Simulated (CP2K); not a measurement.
# C3H4B (SMILES BC1=C[CH]1): AM1

What is the vertical electron affinity of C3H4B at AM1? Input form: an ASE script.

Program for the calculation: CP2K 2026.2.

2 further runs of the same task are left out: 2 set aside as unsound or not needed.

**1. The system as given**

C3H4B has 8 atoms, charge 0, and is taken as a doublet. SMILES: `BC1=C[CH]1`. Geometry: relaxed at GFN2-xTB.

Bond lengths: B1–C2 1.479 Å, C2–C3 1.447 Å, C2–C4 1.446 Å, C3–C4 1.331 Å, B1–H5 1.173 Å, B1–H6 1.173 Å, C3–H7 1.064 Å, C4–H8 1.064 Å. Some angles: B1–C2–C3 152.5°, B1–C2–C4 152.7°, C3–C2–C4 54.8°, C2–C3–C4 62.6°, C2–C4–C3 62.6°, C2–B1–H5 119.5°, C2–B1–H6 119.6°, C2–C3–H7 149.3°, C4–C3–H7 148.1°, C2–C4–H8 149.1°.

**2. Energy and forces at AM1**

molecule.xyz

```xyz
8

B     -0.800210     1.269480    -0.434340
C     -0.042990     0.068090    -0.020810
C      1.107340    -0.807640    -0.081610
C      0.124400    -1.143380     0.750880
H     -0.337820     1.999830    -1.226960
H     -1.855020     1.478980     0.034730
H      2.060660    -1.038380    -0.493720
H     -0.256360    -1.826990     1.471830
```

cp2k_ase.py

```python
import numpy as np
from ase.io import read
from ase.calculators.cp2k import CP2K

atoms = read("molecule.xyz")
atoms.set_cell([15.9, 15.8, 14.7])
atoms.center()
template = """
&FORCE_EVAL
 METHOD QS
 &DFT
  MULTIPLICITY 2
  LSD T
  ! Quickstep
  &QS
   METHOD AM1
   EPS_DEFAULT 1.0E-10
   &SE
    &COULOMB
     CUTOFF [angstrom] 50
     RC_RANGE [angstrom] 0
    &END COULOMB
    &EXCHANGE
     CUTOFF [angstrom] 50
     RC_RANGE [angstrom] 0
    &END EXCHANGE
   &END SE
  &END QS
  ! isolated system
  &POISSON
   PERIODIC NONE
   POISSON_SOLVER ANALYTIC
  &END POISSON
  ! self-consistent field
  &SCF
   SCF_GUESS ATOMIC
   EPS_SCF 1.0E-07
   MAX_SCF 150
   ADDED_MOS 4
   &DIAGONALIZATION
    ALGORITHM STANDARD
   &END DIAGONALIZATION
   &MIXING
    METHOD DIRECT_P_MIXING
    ALPHA 0.4
   &END MIXING
  &END SCF
  &PRINT
   &MOMENTS
    PERIODIC F
    REFERENCE COM
    MAX_MOMENT 1
   &END MOMENTS
   &MO ON
    ENERGIES T
    OCCUPATION_NUMBERS T
    NDIGITS 6
    &EACH
     QS_SCF 0
    &END EACH
    ADD_LAST NUMERIC
   &END MO
   &HIRSHFELD OFF
   &END HIRSHFELD
  &END PRINT
 &END DFT
 &SUBSYS
 &END SUBSYS
&END FORCE_EVAL
"""
calc = CP2K(command="cp2k.psmp -s", label="qs", inp=template, basis_set=None, basis_set_file=None, potential_file=None, pseudo_potential=None, xc=None, cutoff=None, max_scf=None, charge=None, uks=False,
            force_eval_method=None, print_level="LOW", poisson_solver=None, stress_tensor=False)
atoms.calc = calc
print("E / eV:", round(atoms.get_potential_energy(), 6))
forces = atoms.get_forces()
print(np.array2string(forces, precision=5, suppress_small=True))
print("largest force / (eV/A): %.4f" % np.linalg.norm(forces, axis=1).max())
```

The run is started by

```console
$ OMP_NUM_THREADS=1 python cp2k_ase.py
```

Log:

```text
E / eV: -503.643219
[[-0.09455  0.12606 -0.03284]
 [ 0.96161 -1.50168  0.50521]
 [-0.08383  0.57948 -0.3848 ]
 [-0.57087  0.42065  0.04403]
 [ 0.34576  0.36714 -0.46535]
 [-0.58693  0.03748  0.31843]
 [ 0.27197  0.07746 -0.20891]
 [-0.24315 -0.10659  0.22421]]
largest force / (eV/A): 1.8534
```

qs.out:

```text
CP2K| version string:                                       CP2K version 2026.2
 CP2K| Input file name                                                    qs.inp

[... 19 lines left out ...]
 *** WARNING in qs_kind_types.F:2264 :: Information provided in the input ***
[... 66 lines left out ...]
  Step     Update method      Time    Convergence         Total energy    Change
[... 35 lines left out ...]
  Total energy [eV]:                                         -503.64321931200703
[... 28 lines left out ...]
 SE_DIPOLE| Dipole type                                             non-periodic
[... 1 line left out ...]
 SE_DIPOLE| Moment [Debye]         -0.89778740       1.43610429      -0.48740653
[... 25 lines left out ...]
 dbcsr_finalize                     935 11.1    0.003    0.003    0.010    0.010
[... 2 lines left out ...]
 -------------------------------------------------------------------------------
```

Run time: 1.4 s. Hardware: 1 thread of Arm Neoverse N1, shared host; peak memory 0.14 GiB.

**3. The singlet anion at the same level**

molecule.xyz is that of step 2.

job.py

```python
import numpy as np
from ase.io import read
from ase.calculators.cp2k import CP2K

atoms = read("molecule.xyz")
atoms.set_cell([15.9, 15.8, 14.7])
atoms.center()
inp = """
&FORCE_EVAL
 METHOD Quickstep
 &DFT
  CHARGE -1
  &QS
   METHOD AM1
   EPS_DEFAULT 1.0E-10
   &SE
    &COULOMB
     CUTOFF [angstrom] 50
     RC_RANGE [angstrom] 0
    &END COULOMB
    &EXCHANGE
     CUTOFF [angstrom] 50
     RC_RANGE [angstrom] 0
    &END EXCHANGE
   &END SE
  &END QS
  &POISSON
   PERIODIC NONE
   POISSON_SOLVER ANALYTIC
  &END POISSON
  # self-consistent field
  &SCF
   SCF_GUESS ATOMIC
   EPS_SCF 1.0E-07
   MAX_SCF 100
   ADDED_MOS 4
   &DIAGONALIZATION
    ALGORITHM STANDARD
   &END DIAGONALIZATION
   &MIXING
    METHOD DIRECT_P_MIXING
    ALPHA 0.4
   &END MIXING
  &END SCF
  # extra output
  &PRINT
   &MOMENTS
    PERIODIC F
    REFERENCE COM
    MAX_MOMENT 1
   &END MOMENTS
   &MO ON
    ENERGIES T
    OCCUPATION_NUMBERS T
    NDIGITS 6
    &EACH
     QS_SCF 0
    &END EACH
    ADD_LAST NUMERIC
   &END MO
   &HIRSHFELD OFF
   &END HIRSHFELD
  &END PRINT
 &END DFT
 &SUBSYS
 &END SUBSYS
&END FORCE_EVAL
"""
calculator = CP2K(command="cp2k.psmp -s", label="mol", inp=inp, basis_set=None, basis_set_file=None, potential_file=None, pseudo_potential=None, xc=None, cutoff=None, max_scf=None, charge=None, uks=False,
            force_eval_method=None, print_level="LOW", poisson_solver=None, stress_tensor=False)
atoms.calc = calculator
e = atoms.get_potential_energy()
f = atoms.get_forces()
print(f"energy = {e:.6f} eV")
print("forces (eV/angstrom):")
for s, v in zip(atoms.get_chemical_symbols(), f):
    print(f"{s:2s} {v[0]:10.5f} {v[1]:10.5f} {v[2]:10.5f}")
```

The run is started by

```console
$ OMP_NUM_THREADS=1 python job.py
```

Log:

```text
energy = -503.845273 eV
forces (eV/angstrom):
B     2.20927   -3.53272    1.22289
C    -2.26502    3.61646   -1.24853
C     0.09213   -0.49657    0.29943
C     0.43930   -0.37992    0.00033
H     0.22781    0.57078   -0.54981
H    -0.72378    0.24000    0.26537
H     0.11809    0.03192   -0.08395
H    -0.09779   -0.04995    0.09427
```

mol.out:

```text
CP2K| version string:                                       CP2K version 2026.2
 CP2K| Input file name                                                   mol.inp

[... 16 lines left out ...]
 *** WARNING in qs_kind_types.F:2264 :: Information provided in the input ***
[... 5 lines left out ...]
 *** WARNING in qs_kind_types.F:2264 :: Information provided in the input ***
[... 90 lines left out ...]
  *** SCF run converged in    32 steps ***
[... 9 lines left out ...]
  Heat of formation [kcal/mol]:                               116.65154454848445
[... 14 lines left out ...]
 SE_DIPOLE| Moment [a.u.]          -0.85590721       1.36140995      -0.46410747
[... 1 line left out ...]
 SE_DIPOLE| Derivative [a.u.]       0.00000000       0.00000000       0.00000000
[... 27 lines left out ...]
 -------------------------------------------------------------------------------
```

Wall time 1.4 s (1 thread of Arm Neoverse N1, shared host); peak memory 0.14 GiB.

**4. Results**

At AM1:

```
                                         quantity           value
                      doublet C3H4B: total energy    -18.50855 Eh
                     doublet C3H4B: dipole moment          1.76 D
doublet C3H4B: HOMO energy (highest over α and β)        -8.29 eV
 doublet C3H4B: LUMO energy (lowest over α and β)         0.18 eV
                 doublet C3H4B: heat of formation  121.3 kcal/mol
                      singlet anion: total energy    -18.51597 Eh
                       singlet anion: HOMO energy        -0.68 eV
                       singlet anion: LUMO energy         6.73 eV
                     singlet anion: HOMO–LUMO gap         7.42 eV
                 singlet anion: heat of formation  116.7 kcal/mol
vertical electron affinity (to the singlet anion)        0.202 eV
```

What this shows: At fixed nuclei the extra electron is bound by 0.20 eV (4.7 kcal/mol). A minimal valence basis can't be trusted even for the sign of an electron affinity.
